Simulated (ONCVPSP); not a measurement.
**An ONCV potential for samarium, from input to tests**

Aim: build the potential from the settings below, then test how well it stands in for the atom: other configurations, scattering, ghost states and the plane-wave cutoff that it needs.

Method: ONCVPSP 4.0.1, LDA (Perdew-Wang 92), scalar-relativistic.

## (1) Settings

The settings as typed:

- element: samarium (Sm, Z = 62)
- type: optimised norm-conserving Vanderbilt (ONCV)
- frozen core: [Kr] 4d10
- valence charge: 16
- reference configuration: 4f6 5s2 5p6 6s1 (charge +1)
- partial waves: 5s+6s: rc 2.30 bohr, ncon 4, nbas 8, qcut 4.3 1/bohr, 2 projectors; 5p: rc 2.50 bohr, ncon 5, nbas 9, qcut 6.2 1/bohr, 2 projectors, debl 3.7 Ha; d scattering state at 0.29 Ha: rc 2.50 bohr, ncon 4, nbas 7, qcut 4.5 1/bohr, 1 projector; 4f: rc 1.60 bohr, ncon 4, nbas 8, qcut 10.5 1/bohr, 2 projectors, debl 0.7 Ha
- local potential: polynomial inside 1.00 bohr (lpopt 5, dvloc0 4 Ha)
- core correction: not asked for

An earlier all-electron run gives the scale for the radii.

All-electron outer shells of the reference configuration (LDA (PZ), scalar-relativistic, ld1.x):

```tsv
shell	level (eV)	outermost node (bohr)	outermost maximum (bohr)
5s	-49.63	0.69	1.27
5p	-29.54	0.74	1.43
4f	-8.84	–	0.61
6s	-8.68	1.69	3.40
5d	-7.44	0.84	2.11
6p	-5.45	2.02	4.31
```

## (2) The generation run

Sm.dat

```
# ATOM AND REFERENCE CONFIGURATION
# atsym  z   nc   nv     iexc    psfile
  Sm 62.00    9    4  -001012      upf
#
#   n    l    f
    1    0    2.00
    2    0    2.00
    2    1    6.00
    3    0    2.00
    3    1    6.00
    3    2   10.00
    4    0    2.00
    4    1    6.00
    4    2   10.00
    4    3    6.00
    5    0    2.00
    5    1    6.00
    6    0    1.00
#
# PSEUDOPOTENTIAL AND OPTIMIZATION
# lmax
    3
#
#   l,   rc,      ep,       ncon, nbas, qcut
    0    2.30    0.00    4    8    4.30
    1    2.50    0.00    5    9    6.20
    2    2.50    0.29    4    7    4.50
    3    1.60    0.00    4    8   10.50
#
# LOCAL POTENTIAL
# lloc, lpopt,  rc(5),   dvloc0
    4    5    1.00    4.00
#
# VANDERBILT-KLEINMAN-BYLANDER PROJECTORs
# l, nproj, debl
    0    2    3.70
    1    2    3.70
    2    1    1.80
    3    2    0.70
#
# MODEL CORE CHARGE
# icmod, fcfact, rcfact
    0    0.00    0.00
#
# LOG DERIVATIVE ANALYSIS
# epsh1, epsh2, depsh
   -3.00    5.00    0.02
#
# OUTPUT GRID
# rlmax, drl
    6.00    0.01
#
# TEST CONFIGURATIONS
# ncnf
    4
# nvcnf
#   n    l    f
    4
    4    3    6.00
    5    0    2.00
    5    1    6.00
    6    0    2.00
#
    4
    4    3    6.00
    5    0    2.00
    5    1    6.00
    6    0    0.00
#
    4
    4    3    5.00
    5    0    2.00
    5    1    6.00
    6    0    0.00
#
    5
    4    3    6.00
    5    0    2.00
    5    1    6.00
    6    0    0.00
    6    1    1.00
#
```

Command:

```bash
$ oncvpsp.x < Sm.dat > Sm.out
```

Output in Sm.out (without the consistency checks and plot data):

```text
ONCVPSP  (Optimized Norm-Conservinng Vanderbilt PSeudopotential)
scalar-relativistic version 4.0.1

#   n    l    f        energy (Ha)
    1    0    2.00    -1.7140297E+03
    2    0    2.00    -2.8031787E+02
    2    1    6.00    -2.5018900E+02
    3    0    2.00    -6.1572471E+01
    3    1    6.00    -5.2153959E+01
    3    2   10.00    -3.9374127E+01
    4    0    2.00    -1.2397482E+01
    4    1    6.00    -9.3004950E+00
    4    2   10.00    -4.9553032E+00
    4    3    6.00    -3.2495838E-01
    5    0    2.00    -1.8239972E+00
    5    1    6.00    -1.0855906E+00
    6    0    1.00    -3.1886942E-01

Reference configufation results
  iterations    36
  all-electron total energy (Ha)   -1.04197720D+04

Begin loop to  construct optimized pseudo wave functions
and semi-local pseudopoentials for all angular momenta

Calculating optimized projector #   1

 for l=   0

    Fraction of norm inside rc  0.954388
    Optimizing pswf for qcut=   4.29 a_B^-1,  ecut=   9.21 Ha
    Residual kinetic energy error=  1.04D-04 Ha

    Energy error per electron        Cutoff
         Ha          eV             Ha
         0.01000     0.27211        2.84
         0.00100     0.02721        7.02
         0.00010     0.00272        9.73
         0.00001     0.00027       32.00

Calculating optimized projector #   2

 for l=   0

    Fraction of norm inside rc  0.081159
    Optimizing pswf for qcut=   4.29 a_B^-1,  ecut=   9.21 Ha
    Residual kinetic energy error=  1.34D-04 Ha

    Energy error per electron        Cutoff
         Ha          eV             Ha
         0.01000     0.27211        2.42
         0.00100     0.02721        6.96
         0.00010     0.00272        9.73
         0.00001     0.00027       33.84

   Wellstate for l =  1  n =  8
     eigenvalue =   2.6144
     asymptotic potential =   3.1144
     half-point radius =  4.2431

Calculating optimized projector #   1

 for l=   1

    Fraction of norm inside rc  0.913349
    Optimizing pswf for qcut=   6.21 a_B^-1,  ecut=  19.25 Ha
    Residual kinetic energy error=  4.91D-07 Ha

    Energy error per electron        Cutoff
         Ha          eV             Ha
         0.01000     0.27211        4.67
         0.00100     0.02721       10.77
         0.00010     0.00272       14.19
         0.00001     0.00027       16.47

Calculating optimized projector #   2

 for l=   1

    Fraction of norm inside rc  0.149667
    Optimizing pswf for qcut=   6.21 a_B^-1,  ecut=  19.25 Ha
    Residual kinetic energy error=  6.88D-06 Ha

    Energy error per electron        Cutoff
         Ha          eV             Ha
         0.01000     0.27211        6.43
         0.00100     0.02721       13.53
         0.00010     0.00272       16.68
         0.00001     0.00027       19.66

WARNING wellstate: moderately localized bound state found for n= 5 l=  2
WARNING scattering state with energy  0.05000000
WARNING will be used for the first projector

   Wellstate for l =  2  n =  6
     eigenvalue =   0.0500
     asymptotic potential =   0.5500
     half-point radius =  8.4032

Calculating optimized projector #   1

 for l=   2

    Fraction of norm inside rc  0.159098
    Optimizing pswf for qcut=   4.50 a_B^-1,  ecut=  10.12 Ha
    Residual kinetic energy error=  1.28D-05 Ha

    Energy error per electron        Cutoff
         Ha          eV             Ha
         0.01000     0.27211        4.73
         0.00100     0.02721        6.86
         0.00010     0.00272        8.66
         0.00001     0.00027       10.83

   Wellstate for l =  3  n =  5
     eigenvalue =   0.3750
     asymptotic potential =   0.8750
     half-point radius =  4.7174

Calculating optimized projector #   1

 for l=   3

    Fraction of norm inside rc  0.867221
    Optimizing pswf for qcut=  10.49 a_B^-1,  ecut=  55.06 Ha
    Residual kinetic energy error=  2.77D-05 Ha

    Energy error per electron        Cutoff
         Ha          eV             Ha
         0.01000     0.27211       42.21
         0.00100     0.02721       47.78
         0.00010     0.00272       52.48
         0.00001     0.00027       94.61

Calculating optimized projector #   2

 for l=   3

    Fraction of norm inside rc  0.053344
    Optimizing pswf for qcut=  10.49 a_B^-1,  ecut=  55.06 Ha
    Residual kinetic energy error=  1.19D-05 Ha

    Energy error per electron        Cutoff
         Ha          eV             Ha
         0.01000     0.27211       37.28
         0.00100     0.02721       44.95
         0.00010     0.00272       50.57
         0.00001     0.00027       56.50

Construct Vanderbilt / Kleinmman-Bylander projectors

B matrix Hermiticity error, ll=   0
   1   2    1.2666E-04

  Orthonormal projector coefficients  1.2081E+01  1.1962E+00

B matrix Hermiticity error, ll=   1
   1   2    2.8572E-04

  Orthonormal projector coefficients  9.8519E+00  1.1151E+00

B matrix Hermiticity error, ll=   3
   1   2    9.6219E-05

  Orthonormal projector coefficients -8.9291E+00 -3.7264E+00

Pseudoatom total energy  -78.851816

Diagnostic tests using Vanderbilt-Kleinman-Bylander pseudopotentials
  1 or more projectors used as specified by nproj input data

   l    rcore       rmatch      e in        delta e   norm test  slope test

   0   2.3032327   2.3731639  -1.8239972   0.0000012   1.0001517   1.0001458
   0   2.3032327   2.3731639  -0.3188694   0.0000015   1.0000226   1.0000186

   1   2.5044338   2.5804738  -1.0855906  -0.0000005   1.0000546   1.0000566
   1   2.5044338   2.5804738   2.6144094   0.0000062   1.0002173   1.0002173

   2   2.5044338   2.5804738   0.0500000   0.0000003   1.0000006   1.0000006

   3   1.6086404   1.6574823  -0.3249584  -0.0000003   1.0002326   1.0002249
   3   1.6086404   1.6574823   0.3750416   0.0000054   1.0003655   1.0003655

 Testing for bound ghosts
   n   l    E NL Schr. Eq   E Basis Diag.   E Cutoff

       0                       -3.416496     49.88  WARNING - GHOST(-)
   1   0       -1.823996       -1.823976     49.88
   2   0       -0.318868       -0.302618     49.88

   2   1       -1.085591       -1.085586     63.24

   3   2       -0.273943       -0.271497     29.87

   4   3       -0.324959       -0.323809    150.36

 Testing for highly-localized positive-energy ghosts
       l    <radius>/rc     E Basis Diag.   E Cutoff

       1        0.513319        4.044117     63.24  WARNING - GHOST(+)

Test configuration 0

   n   l     f        eae           eps        diff
   1   0  2.0000-1714.02969378
   2   0  2.0000 -280.31787033
   2   1  6.0000 -250.18899629
   3   0  2.0000  -61.57247086
   3   1  6.0000  -52.15395898
   3   2 10.0000  -39.37412686
   4   0  2.0000  -12.39748236
   4   1  6.0000   -9.30049500
   4   2 10.0000   -4.95530319
   4   3  6.0000   -0.32495838   -0.32495868   -3.00D-07
   5   0  2.0000   -1.82399725   -1.82399608    1.17D-06
   5   1  6.0000   -1.08559064   -1.08559110   -4.60D-07
   6   0  1.0000   -0.31886942   -0.31886793    1.48D-06

    Total energies and differences
      AE_ref= -1.04197720D+04  AE_tst= -1.04197720D+04  dif=  0.00D+00
      PS_ref= -7.88518160D+01  PS_tst= -7.88518160D+01  dif= -4.26D-12
      PSP excitation error=  4.26D-12

Test configuration 1

   n   l     f        eae           eps        diff
   1   0  2.0000-1713.80170275
   2   0  2.0000 -280.09095921
   2   1  6.0000 -249.96194935
   3   0  2.0000  -61.34693434
   3   1  6.0000  -51.92839324
   3   2 10.0000  -39.14843123
   4   0  2.0000  -12.17138602
   4   1  6.0000   -9.07420204
   4   2 10.0000   -4.72869248
   4   3  6.0000   -0.09804362   -0.09719624    8.47D-04
   5   0  2.0000   -1.59468649   -1.59514799   -4.62D-04
   5   1  6.0000   -0.85713481   -0.85744682   -3.12D-04
   6   0  2.0000   -0.13676423   -0.13680644   -4.22D-05

    Total energies and differences
      AE_ref= -1.04197720D+04  AE_tst= -1.04199982D+04  dif= -2.26D-01
      PS_ref= -7.88518160D+01  PS_tst= -7.90777858D+01  dif= -2.26D-01
      PSP excitation error= -1.98D-04

Test configuration 2

   n   l     f        eae           eps        diff
   1   0  2.0000-1714.29529892
   2   0  2.0000 -280.58167255
   2   1  6.0000 -250.45299677
   3   0  2.0000  -61.83413885
   3   1  6.0000  -52.41566922
   3   2 10.0000  -39.63603759
   4   0  2.0000  -12.65989930
   4   1  6.0000   -9.56318857
   4   2 10.0000   -5.21843285
   4   3  6.0000   -0.58805116   -0.58958203   -1.53D-03
   5   0  2.0000   -2.09018958   -2.08974496    4.45D-04
   5   1  6.0000   -1.34951500   -1.34913208    3.83D-04

    Total energies and differences
      AE_ref= -1.04197720D+04  AE_tst= -1.04193571D+04  dif=  4.15D-01
      PS_ref= -7.88518160D+01  PS_tst= -7.84368614D+01  dif=  4.15D-01
      PSP excitation error= -6.86D-05

Test configuration 3

   n   l     f        eae           eps        diff
   1   0  2.0000-1714.94093902
   2   0  2.0000 -281.24927781
   2   1  6.0000 -251.11735070
   3   0  2.0000  -62.53109430
   3   1  6.0000  -53.11191427
   3   2 10.0000  -40.32960843
   4   0  2.0000  -13.33824965
   4   1  6.0000  -10.23566465
   4   2 10.0000   -5.88054031
   4   3  5.0000   -1.20376356   -1.18014484    2.36D-02
   5   0  2.0000   -2.62138297   -2.63505835   -1.37D-02
   5   1  6.0000   -1.84503115   -1.84691994   -1.89D-03

    Total energies and differences
      AE_ref= -1.04197720D+04  AE_tst= -1.04184693D+04  dif=  1.30D+00
      PS_ref= -7.88518160D+01  PS_tst= -7.75594721D+01  dif=  1.29D+00
      PSP excitation error=  1.03D-02

Test configuration 4

   n   l     f        eae           eps        diff
   1   0  2.0000-1714.07417145
   2   0  2.0000 -280.36192860
   2   1  6.0000 -250.23305824
   3   0  2.0000  -61.61595088
   3   1  6.0000  -52.19744359
   3   2 10.0000  -39.41768172
   4   0  2.0000  -12.44135671
   4   1  6.0000   -9.34447191
   4   2 10.0000   -4.99944788
   4   3  6.0000   -0.36913215   -0.36990842   -7.76D-04
   5   0  2.0000   -1.86953179   -1.86926662    2.65D-04
   5   1  6.0000   -1.13009914   -1.12967479    4.24D-04
   6   1  1.0000   -0.22346280   -0.22353324   -7.04D-05

    Total energies and differences
      AE_ref= -1.04197720D+04  AE_tst= -1.04196528D+04  dif=  1.19D-01
      PS_ref= -7.88518160D+01  PS_tst= -7.87327358D+01  dif=  1.19D-01
      PSP excitation error=  1.43D-04
```

It took 6.1 s on 1 thread of Intel Xeon Platinum 8488C, shared host.

The projector energies used in the d channel were 0.050 Ha; the program set a typed value aside.

Partial waves on a coarse radial grid (AE all-electron, PS pseudo):

| r (bohr) | 4f AE | 4f PS | 5s AE | 5s PS |
| --- | --- | --- | --- | --- |
| 0.125 | 0.1106 | 0.0039 | 0.1139 | 0.1286 |
| 0.250 | 0.4762 | 0.0546 | 0.1980 | 0.2553 |
| 0.375 | 0.8009 | 0.2236 | -0.3970 | 0.3778 |
| 0.500 | 0.9669 | 0.5233 | -0.5109 | 0.4938 |
| 0.625 | 1.0046 | 0.8660 | -0.2057 | 0.6004 |
| 0.750 | 0.9694 | 1.1151 | 0.2170 | 0.6939 |
| 0.875 | 0.9006 | 1.1821 | 0.5805 | 0.7705 |
| 1.000 | 0.8197 | 1.0798 | 0.8264 | 0.8265 |
| 1.125 | 0.7379 | 0.8969 | 0.9573 | 0.8595 |
| 1.250 | 0.6604 | 0.7238 | 0.9974 | 0.8687 |
| 1.375 | 0.5895 | 0.6030 | 0.9742 | 0.8552 |
| 1.500 | 0.5258 | 0.5264 | 0.9115 | 0.8212 |
| 1.625 | 0.4691 | 0.4690 | 0.8273 | 0.7695 |
| 1.750 | 0.4190 | 0.4189 | 0.7343 | 0.7036 |
| 1.875 | 0.3747 | 0.3746 | 0.6408 | 0.6281 |
| 2.000 | 0.3357 | 0.3356 | 0.5518 | 0.5483 |
| 2.125 | 0.3012 | 0.3011 | 0.4703 | 0.4697 |
| 2.250 | 0.2707 | 0.2706 | 0.3973 | 0.3973 |
| 2.375 | 0.2437 | 0.2437 | 0.3334 | 0.3333 |
| 2.500 | 0.2198 | 0.2197 | 0.2781 | 0.2781 |
| 2.625 | 0.1985 | 0.1985 | 0.2309 | 0.2309 |
| 2.750 | 0.1796 | 0.1795 | 0.1909 | 0.1909 |
| 2.875 | 0.1627 | 0.1626 | 0.1573 | 0.1573 |
| 3.000 | 0.1476 | 0.1475 | 0.1292 | 0.1292 |
| 3.125 | 0.1340 | 0.1340 | 0.1058 | 0.1058 |
| 3.250 | 0.1219 | 0.1218 | 0.0865 | 0.0865 |

## (3) Transferability, from the output's test configurations


The tests as a table, with energies relative to 4f6 5s2 5p6 6s1.

| valence configuration | charge | ΔE all-electron (eV) | error AE − PS (meV) |
| --- | --- | --- | --- |
| 4f6 5s2 5p6 6s0 | +2 | 11.290 | -1.9 |
| 4f5 5s2 5p6 6s0 | +3 | 35.447 | +280 |
| 4f6 5s2 5p6 6s0 6p1 | +1 | 3.244 | +3.9 |

## (4) Scattering by logarithmic derivatives

Taken from the files of the generation run. The phase is arctan(r·R′/R) of the radial function R, unwrapped, with energies in Ha. A pole is an energy at which the radial function vanishes at the test radius. The pseudo phase is shifted by a multiple of π to meet the all-electron one at the reference energy. Levels narrower than the energy grid can be missing from the poles. The last column is the largest difference on the grid between −0.5 and +0.5 Ha.

| channel | radius (bohr) | reference (Ha) | poles AE | poles PS | window around the reference with phases within 0.05 rad (Ha) | largest difference near zero (rad) |
| --- | --- | --- | --- | --- | --- | --- |
| s | 2.33 | -0.32 | -1.62, 3.16 | -1.62, 3.06 | below 4.3 | 0.001 |
| p | 2.53 | -1.09 | -0.84, 3.08 | -0.84, 3.07, 4.15 | below 4.0 | 0.007 |
| d | 2.53 | 0.05 | 0.47, 4.47 | 0.47, 2.98 | below 1.2 | 0.005 |
| f | 1.63 | -0.32 | 0.02 | 0.02 | the whole range | 0.000 |

Phases (rad) along the scan:

| E (Ha) | p AE | p PS | d AE | d PS |
| --- | --- | --- | --- | --- |
| -2.98 | 1.333 | 1.333 | 1.359 | 1.359 |
| -2.54 | 1.291 | 1.291 | 1.333 | 1.332 |
| -2.10 | 1.212 | 1.212 | 1.294 | 1.293 |
| -1.66 | 0.976 | 0.975 | 1.230 | 1.229 |
| -1.22 | -0.892 | -0.892 | 1.101 | 1.098 |
| -0.78 | -1.606 | -1.606 | 0.689 | 0.680 |
| -0.34 | -1.797 | -1.798 | -0.800 | -0.805 |
| 0.10 | -2.029 | -2.032 | -1.404 | -1.404 |
| 0.54 | -2.727 | -2.742 | -1.592 | -1.595 |
| 0.98 | -4.013 | -4.021 | -1.727 | -1.744 |
| 1.42 | -4.411 | -4.413 | -1.931 | -2.042 |
| 1.86 | -4.553 | -4.554 | -2.668 | -3.723 |
| 2.30 | -4.629 | -4.629 | -4.111 | -4.476 |
| 2.74 | -4.680 | -4.680 | -4.452 | -4.648 |
| 3.18 | -4.722 | -4.722 | -4.571 | -4.766 |
| 3.62 | -4.761 | -4.766 | -4.635 | -4.985 |
| 4.06 | -4.807 | -5.300 | -4.679 | -6.905 |
| 4.50 | -4.871 | -7.968 | -4.715 | -7.622 |
| 4.94 | -4.994 | -8.062 | -4.749 | -7.738 |

## (5) Convergence and ghost test

Read off the output, the cutoffs (Ha) at which the residual kinetic energy of the hardest occupied pseudo-wave falls to 1 and 0.1 mHa per electron: 48 Ha and 52 Ha.

The program's own ghost test: GHOST(-) flagged for s at -93.0 eV; GHOST(+) flagged for p at 110.0 eV.

Cutoff (Ha) at which the first wave of each channel reaches a given error (Ha per electron):

| error | s | p | d | f |
| --- | --- | --- | --- | --- |
| 1.0e-02 | 2.8 | 4.7 | 4.7 | 42.2 |
| 3.2e-03 | 5.7 | 6.0 | 5.9 | 45.3 |
| 1.0e-03 | 7.0 | 10.8 | 6.9 | 47.8 |
| 3.2e-04 | 8.2 | 12.8 | 7.8 | 50.2 |
| 1.0e-04 | 9.7 | 14.2 | 8.7 | 52.5 |
| 3.2e-05 | 22.0 | 15.5 | 9.5 | 54.8 |
| 1.0e-05 | 32.0 | 16.5 | 10.8 | 94.6 |

## (6) Outcome

| quantity | value |
| --- | --- |
| cutoffs for 1 and 0.1 mHa per electron, occupied waves | 48 Ha and 52 Ha |
| bound ghosts | s at -92.97 eV |
| GHOST(+) flags | p at 110 eV |
| largest test error (AE − PS) | +280 meV, for 4f5 5s2 5p6 6s0 |
| largest phase difference near zero energy, channels read | 0.007 rad |
| projector energies reset by the program | d: 0.050 Ha |

In words: A bound ghost (s) makes it unfit for use: electrons can fall into a state that the atom doesn't have. The worst unpolarised test, 4f5 5s2 5p6 6s0, is off by 280 meV on 35.4 eV; by total energies transferability rates as poor. By its cutoff, 48 Ha for the looser tolerance, it is hard. At the looser tolerance the 4f wave is the slowest; 5p needs 11 Ha. Near zero energy the phases of the channels with partial waves agree within 0.007 rad. The program also flags highly localised states, GHOST(+) (p).
